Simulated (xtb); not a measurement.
**GeH3 (SMILES [GeH3]): GFN2-xTB**

What is the electronic atomisation energy of GeH3 at GFN2-xTB? 

The calculation is run with xtb 6.7.1.

5 further runs of the same task are left out: 5 set aside as unsound or not needed.

### 1 The structure to begin with

GeH3 has 4 atoms, charge 0, and is taken as a doublet. SMILES: `[GeH3]`. Geometry: relaxed at PBE0-D4/def2-TZVP.

Bond lengths: Ge1–H2 1.539 Å, Ge1–H3 1.539 Å, Ge1–H4 1.539 Å. Angles: H2–Ge1–H3 111.1°, H2–Ge1–H4 111.1°, H3–Ge1–H4 111.1°.

### 2 Energy and gradient at GFN2-xTB

detailed.inp reads:

```
$chrg 0
$spin 1
$end
```

start.xyz reads:

```xyz
4

Ge     0.214600    -0.125900    -0.249400
H      1.055000     0.109600     1.018300
H     -0.882800    -1.175900    -0.000100
H     -0.386800     1.192200    -0.768800
```

Started as:

```sh
$ xtb start.xyz -I detailed.inp --gfn 2 --grad > xtb.out
```

The program printed:

```text
* xtb version 6.7.1
[...]
          :  # basis functions                  13          :
[...]
          :  # electrons                         7          :
[...]
          :  Hamiltonian                  GFN2-xTB          :
[...]
          :  net charge                          0          :
          :  unpaired electrons                  1          :
[...]
   *** convergence criteria satisfied after 8 iterations ***
[...]
         ::                     SUMMARY                     ::
         :::::::::::::::::::::::::::::::::::::::::::::::::::::
         :: total energy              -3.384167821984 Eh    ::
         :: gradient norm              0.028776622705 Eh/a0 ::
         :: HOMO-LUMO gap              5.316646009351 eV    ::
         ::.................................................::
         :: SCC energy                -3.397915591578 Eh    ::
         :: -> isotropic ES           -0.002157377627 Eh    ::
         :: -> anisotropic ES          0.000551745454 Eh    ::
         :: -> anisotropic XC          0.001471697935 Eh    ::
         :: -> dispersion             -0.000920828414 Eh    ::
         :: repulsion energy           0.013747769593 Eh    ::
         :: add. restraining           0.000000000000 Eh    ::
         :: total charge               0.000000000000 e     ::
         :::::::::::::::::::::::::::::::::::::::::::::::::::::
[...]
         4        1.0000           -0.3214678              -8.7476 (HOMO)
         5                         -0.1260847              -3.4309 (LUMO)
[...]
     #   Z          covCN         q      C6AA      α(0)
     1  32 Ge       2.782     0.081   219.536    28.869
     2   1 H        0.927    -0.027     3.568     2.954
     3   1 H        0.927    -0.027     3.568     2.954
     4   1 H        0.927    -0.027     3.568     2.954
[...]
     #   Z sym  total        # sym  WBO       # sym  WBO       # sym  WBO
 ---------------------------------------------------------------------------
     1  32 Ge   2.634 --     2 H    0.878     4 H    0.878     3 H    0.878
     2   1 H    0.994 --     1 Ge   0.878
     3   1 H    0.994 --     1 Ge   0.878
     4   1 H    0.994 --     1 Ge   0.878
 ---------------------------------------------------------------------------
[...]
molecular dipole:
                 x           y           z       tot (Debye)
 q only:        0.044      -0.026      -0.051
   full:       -0.091       0.053       0.106       0.380
molecular quadrupole (traceless):
[...]
          | TOTAL ENERGY               -3.384167821984 Eh   |
          | GRADIENT NORM               0.028776622705 Eh/α |
          | HOMO-LUMO GAP               5.316646009351 eV   |
           -------------------------------------------------
[...]
```

Standard error:

```text
normal termination of xtb
```

Run time: 0.067 s. Hardware: 1 thread of Intel Xeon Platinum 8259CL at 2.50GHz (Skylake/Cascade Lake), shared host.

### 3 The Ge atom: a single-point energy at GFN2-xTB

in.coord reads:

```
$coord angs
     0.0000000     0.0000000     0.0000000  Ge
$end
```

Run the same way, it converges to -1.80809 Eh (log not shown).

### 4 The H atom: the energy at GFN2-xTB

struc.xyz reads:

```xyz
1

H      0.00000000     0.00000000     0.00000000
```

Run the same way, it converges to -0.39348 Eh (log not shown).

### 5 Outcome

Level: GFN2-xTB.

```
                                quantity         value
                  molecule: total energy   -3.38417 Eh
                 molecule: dipole moment        0.38 D
   molecule: HOMO energy (partly filled)      -8.75 eV
                   molecule: LUMO energy      -3.43 eV
             molecule: dispersion energy  -2.42 kJ/mol
      molecule: largest force on an atom    1.221 eV/Å
molecule: mean polarisability (D4 model)    37.7 bohr³
                   Ge atom: total energy   -1.80809 Eh
                  Ge atom: dipole moment        0.00 D
    Ge atom: HOMO energy (partly filled)      -6.11 eV
                    Ge atom: LUMO energy      -6.11 eV
 Ge atom: mean polarisability (D4 model)    41.6 bohr³
                    H atom: total energy   -0.39348 Eh
                   H atom: dipole moment        0.00 D
     H atom: HOMO energy (partly filled)     -10.71 eV
  H atom: mean polarisability (D4 model)     5.0 bohr³
           electronic atomisation energy     10.766 eV
```

In words: The method runs without spin polarisation, so open shells lack the exchange term that lowers high spin: such energies come out too high. The largest force (molecule) is 1.22 eV/Å: the shape isn't a stationary point for this species at this level. Taking the molecule apart into free atoms costs 10.77 eV (248 kcal/mol), before zero-point energy and without spin-orbit coupling. Tight-binding and semi-empirical models aren't fitted to free atoms, so this value can be far from the true one. Mulliken charges (molecule) run from -0.03 on H3 to +0.08 on Ge1.
